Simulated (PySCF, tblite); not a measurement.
# C3H10B2: geometry, infrared bands, NMR shifts and spin-spin couplings, part 2 of 2

tblite 0.8.0 and PySCF 2.14.0. Atoms count from 0. The steps go on from the part before.

## (5) Spin-spin couplings: B3LYP/pcJ-1

What the job is given:

```
{"job": {"kind": "j", "xc": "B3LYP", "basis": "pcJ-1"}, "charge": 0, "multiplicity": 1}
B      2.105216     0.312475    -0.000453
C      0.819268    -0.541140     0.271209
C     -0.485145    -0.085092    -0.440300
B     -1.467722    -1.288827    -0.199901
C     -0.923069     1.262488     0.135420
H      2.187792     1.007193    -0.937400
H      3.019214     0.206922     0.722813
H      1.077026    -1.551284    -0.075836
H      0.615803    -0.657538     1.339145
H     -0.239690     0.062735    -1.496262
H     -2.174363    -1.301660     0.732363
H     -1.438768    -2.216847    -0.912818
H     -0.137576     2.006935     0.011092
H     -1.142968     1.173165     1.197325
H     -1.819430     1.618465    -0.368310
```

With the program's defaults for keys left out, this is: B3LYP/pcJ-1 indirect spin-spin coupling, non-relativistic, gas phase.

The program printed:

```text
coarse grid: 11632 points
cycle   1  E = -169.9208467172  dE =  6.866e-02  |g| = 4.334e-01  |ddm| = 2.818e+00
cycle   2  E = -169.8976348254  dE =  2.321e-02  |g| = 5.300e-01  |ddm| = 8.367e-01
cycle   3  E = -169.9718236800  dE = -7.419e-02  |g| = 5.297e-02  |ddm| = 5.100e-01
cycle   4  E = -169.9724514429  dE = -6.278e-04  |g| = 1.990e-02  |ddm| = 6.396e-02
cycle   5  E = -169.9725461551  dE = -9.471e-05  |g| = 5.591e-03  |ddm| = 1.755e-02
cycle   6  E = -169.9725530409  dE = -6.886e-06  |g| = 1.226e-03  |ddm| = 4.590e-03
final grid: 109760 points
cycle   7  E = -170.0103577032  dE = -1.023e-04  |g| = 6.567e-03  |ddm| = 2.267e-02
cycle   8  E = -170.0103505674  dE =  7.136e-06  |g| = 8.335e-03  |ddm| = 1.181e-02
cycle   9  E = -170.0103683492  dE = -1.778e-05  |g| = 4.824e-04  |ddm| = 6.957e-03
cycle  10  E = -170.0103683869  dE = -3.774e-08  |g| = 2.658e-04  |ddm| = 5.822e-04
cycle  11  E = -170.0103684029  dE = -1.601e-08  |g| = 5.290e-05  |ddm| = 2.089e-04
cycle  12  E = -170.0103684036  dE = -6.658e-10  |g| = 9.868e-06  |ddm| = 5.127e-05
converged SCF energy = -170.0103684036

Indirect spin-spin couplings (Hz)
  i      j    bonds     total        FC       PSO       DSO        SD
  0 B    1 C    1     51.433    53.852    -2.734     0.161     0.154
  0 B    2 C    2     -1.856    -1.629    -0.157    -0.010    -0.059
  0 B    3 B    3      4.530     4.504     0.188    -0.109    -0.053
  0 B    4 C    3      1.914     1.915     0.041    -0.001    -0.041
  0 B    5 H    1    133.935   134.961    -1.982     0.387     0.570
  0 B    6 H    1    130.483   131.460    -1.893     0.343     0.574
  0 B    7 H    2     -4.431    -4.723     0.160    -0.222     0.354
  0 B    8 H    2     -3.848    -3.364    -0.209    -0.360     0.086
  0 B    9 H    3      5.306     5.634    -0.337     0.029    -0.020
  0 B   10 H    4     -0.342    -0.350     0.309    -0.311     0.010
  0 B   11 H    4     -0.350    -0.331     0.248    -0.256    -0.011
  1 C    2 C    1     23.455    23.240     0.007     0.207         -
  1 C    3 B    2     -0.990    -1.135     0.204     0.023    -0.083
  1 C    4 C    2     -0.414    -0.274    -0.151     0.010         -
  1 C    5 H    2      3.598     4.074    -0.317    -0.158         -
  1 C    6 H    2      6.652     7.116    -0.308    -0.155         -
  1 C    7 H    1    109.844   107.363     1.700     0.781         -
  1 C    8 H    1    127.169   125.104     1.284     0.780         -
  1 C    9 H    2     -5.495    -5.605     0.197    -0.087         -
  1 C   10 H    3     -0.014    -0.057     0.154    -0.111         -
  1 C   11 H    3      0.123     0.067     0.138    -0.082         -
  1 C   12 H    3      3.949     3.978    -0.071     0.042         -
  1 C   13 H    3      2.946     2.882     0.040     0.025         -
  1 C   14 H    3     13.102    13.131     0.409    -0.438         -
  2 C    3 B    1     51.092    53.096    -2.488     0.194     0.291
  2 C    4 C    1     33.316    33.342    -0.214     0.188         -
  2 C    5 H    3      5.253     5.282    -0.085     0.056         -
  2 C    6 H    3      6.203     6.263     0.227    -0.287         -
  2 C    7 H    2     -2.298    -2.449     0.237    -0.086         -
  2 C    8 H    2     -0.138    -0.346     0.292    -0.083         -
  2 C    9 H    1    131.190   129.223     1.020     0.947         -
  2 C   10 H    2      2.883     3.275    -0.284    -0.107         -
  2 C   11 H    2      4.691     5.109    -0.313    -0.105         -
  2 C   12 H    2     -3.971    -3.998     0.179    -0.151         -
  2 C   13 H    2     -3.456    -3.544     0.234    -0.146         -
  2 C   14 H    2     -2.014    -2.051     0.190    -0.152         -
  3 B    4 C    2      0.201     0.322    -0.050    -0.028    -0.044
  3 B    6 H    4      0.641     0.625     0.309    -0.296     0.004
  3 B    7 H    3      2.540     2.383    -0.082     0.167     0.072
  3 B    8 H    3      1.908     1.772     0.011     0.073     0.052
  3 B    9 H    2     -2.636    -2.218    -0.177    -0.333     0.092
  3 B   10 H    1    130.295   131.390    -2.042     0.426     0.522
  3 B   11 H    1    129.558   130.624    -1.988     0.403     0.518
  3 B   12 H    3     10.851    10.873     0.530    -0.583     0.030
  3 B   13 H    3      3.331     3.595    -0.195    -0.045    -0.024
  3 B   14 H    3      1.474     1.578     0.012    -0.096    -0.019
  4 C    5 H    4      0.459     0.456    -0.016     0.019         -
  4 C    7 H    3     13.105    13.165     0.390    -0.450         -
  4 C    8 H    3      3.799     3.810    -0.030     0.018         -
  4 C    9 H    2     -1.553    -1.567     0.172    -0.158         -
  4 C   10 H    3      5.373     5.351     0.018     0.004         -
  4 C   11 H    3      6.241     6.277     0.290    -0.326         -
  4 C   12 H    1    131.120   129.280     1.183     0.657         -
  4 C   13 H    1    131.759   129.979     1.128     0.652         -
  4 C   14 H    1    131.423   129.610     1.200     0.613         -
  5 H    6 H    2      5.640     5.906     1.923    -2.189         -
  5 H    7 H    3     -1.418    -1.319     1.171    -1.270         -
  5 H    8 H    3      6.191     6.423     1.797    -2.029         -
  5 H    9 H    4     -0.270    -0.271    -1.091     1.093         -
  5 H   10 H    5      0.409     0.460     0.882    -0.933         -
  6 H    7 H    3     -1.236    -1.162     0.730    -0.804         -
  6 H    8 H    3      4.385     4.508     0.167    -0.291         -
  6 H    9 H    4      0.186     0.335     0.981    -1.130         -
  6 H   11 H    5     -0.262    -0.216     0.708    -0.754         -
  6 H   14 H    5      0.188     0.258     1.099    -1.169         -
  7 H    8 H    2    -20.797   -21.012     2.172    -1.957         -
  7 H    9 H    3      1.705     1.771     0.406    -0.472         -
  7 H   10 H    4     -0.256    -0.180     0.628    -0.705         -
  7 H   11 H    4     -0.168    -0.202    -0.725     0.759         -
  7 H   13 H    4     -0.218    -0.147     1.435    -1.506         -
  7 H   14 H    4      3.410     3.448     1.754    -1.792         -
  8 H    9 H    3     14.155    14.198     2.731    -2.774         -
  8 H   14 H    4     -0.178    -0.089     1.491    -1.579         -
  9 H   10 H    3      6.717     6.923     1.864    -2.071         -
  9 H   11 H    3      4.946     5.035     0.116    -0.205         -
  9 H   12 H    3      3.175     3.267     0.212    -0.305         -
  9 H   13 H    3     13.534    13.614     2.770    -2.850         -
  9 H   14 H    3      3.528     3.631     0.364    -0.468         -
 10 H   11 H    2      5.382     5.661     1.833    -2.112         -
 10 H   12 H    4      0.236     0.299     1.404    -1.466         -
 10 H   14 H    4     -0.161    -0.100     0.089    -0.151         -
 11 H   12 H    4      2.176     2.249     1.416    -1.489         -
 11 H   13 H    4     -0.196    -0.061     1.113    -1.249         -
 11 H   14 H    4     -0.191    -0.097     0.818    -0.913         -
 12 H   13 H    2    -12.686   -12.796     2.652    -2.542         -
 12 H   14 H    2    -12.872   -12.979     2.766    -2.659         -
 13 H   14 H    2    -13.660   -13.759     2.738    -2.639         -
```

It took 65 s on 1 thread of Arm Neoverse N1, shared host; peak memory 0.93 GiB.

Couplings of 1 Hz or more, nine at most for each number of bonds, with means over like pairs (isotopes 11B, 13C, 1H):

```csv
pair,bonds,J (Hz),Fermi contact (Hz),dihedral (°)
B0–H5,1,132.2,133.2,–
C4–H12,1,131.4,129.6,–
C2–H9,1,131.2,129.2,–
B3–H10,1,129.9,131.0,–
C1–H8,1,127.2,125.1,–
C1–H7,1,109.8,107.4,–
B0–C1,1,51.4,53.9,–
C2–B3,1,51.1,53.1,–
C2–C4,1,33.3,33.3,–
H7–H8,2,-20.8,-21.0,–
H12–H13,2,-13.1,-13.2,–
H5–H6,2,5.6,5.9,–
C1–H9,2,-5.5,-5.6,–
H10–H11,2,5.4,5.7,–
C1–H5,2,5.1,5.6,–
B0–H7,2,-4.4,-4.7,–
B0–H8,2,-3.8,-3.4,–
C2–H10,2,3.8,4.2,–
H8–H9,3,14.2,14.2,178
C4–H7,3,13.1,13.2,175
H9–H12,3,6.7,6.8,–
C1–H12,3,6.7,6.7,–
H9–H10,3,5.8,6.0,–
C4–H10,3,5.8,5.8,–
C2–H5,3,5.7,5.8,–
B0–H9,3,5.3,5.6,49
H5–H8,3,5.3,5.5,–
H7–H13,4,1.1,1.1,–
```

The spin-dipole term was solved for some atoms only; pairs without it lack that part.

Quadrupole couplings from the field gradients of the same density:

| atom | isotope | eQq/h (MHz) | η |
| --- | --- | --- | --- |
| B0 | 11B | 6.011 | 0.02 |
| B3 | 11B | 6.006 | 0.03 |

Shifts (PBE0/pcSseg-1, unscaled) and these couplings together give the proton spectrum at 400 MHz below. Couplings to quadrupolar nuclei are left out.

1H NMR δ 8.32 (br, 2H), 7.46 (br, 2H), 2.60 (m, 1H), 1.44 (m, 1H), 1.21 (dd, J = 6.7, 1.1 Hz, 3H), 0.56 (m, 1H).

## (6) What came out

What follows sums up all 2 parts.

| quantity | value |
| --- | --- |
| strongest single infrared mode (GFN2-xTB) | 857 cm⁻¹, 194 km/mol |
| zero-point energy (GFN2-xTB) | 76.5 kcal/mol |
| 13C shifts against TMS (PBE0/pcSseg-1) | 36.8, 27.1, 24.6 ppm |
| 1H shifts against TMS (PBE0/pcSseg-1, means over atoms taken as alike) | 8.32, 7.46, 2.60, 1.44, 1.21, 0.56 ppm |
| 11B shifts against BF3·OEt2 (PBE0/pcSseg-1) | 94.5, 84.2 ppm |
| surface potential, least and greatest | -0.33 V and 1.59 V |
| largest coupling of the table (B3LYP/pcJ-1) | 1J(B,H) B0–H5, 132.2 Hz |

Relaxing lowered the energy by 0.207 eV in 83 steps; the close pair that moved most is B0–C1, from 1.601 to 1.567 Å. No mode is imaginary among the 39: a minimum at this level. The strongest single mode, at 857 cm⁻¹, moves mainly H5, H6 and B0. GFN2-xTB is a fitted tight-binding method: band positions and strengths are rough. Its intensities can rank the bands wrongly. At PBE0/pcSseg-1: The largest span, 200 ppm, is at B0, where the paramagnetic term is -186 ppm. By nearest atom (PBE0/pcSseg-1), the HOMO sits on C2 25 %; B3 19 % and the LUMO on B0 49 %; H5, H6 about 14 % each. Of the pairs tabulated at B3LYP/pcJ-1, B0–H5 (mean over like pairs) couples most strongly (132.2 Hz; Fermi contact 133.2 Hz). Couplings across rotatable bonds belong to this one conformer; where others are populated, the observed values are averages.
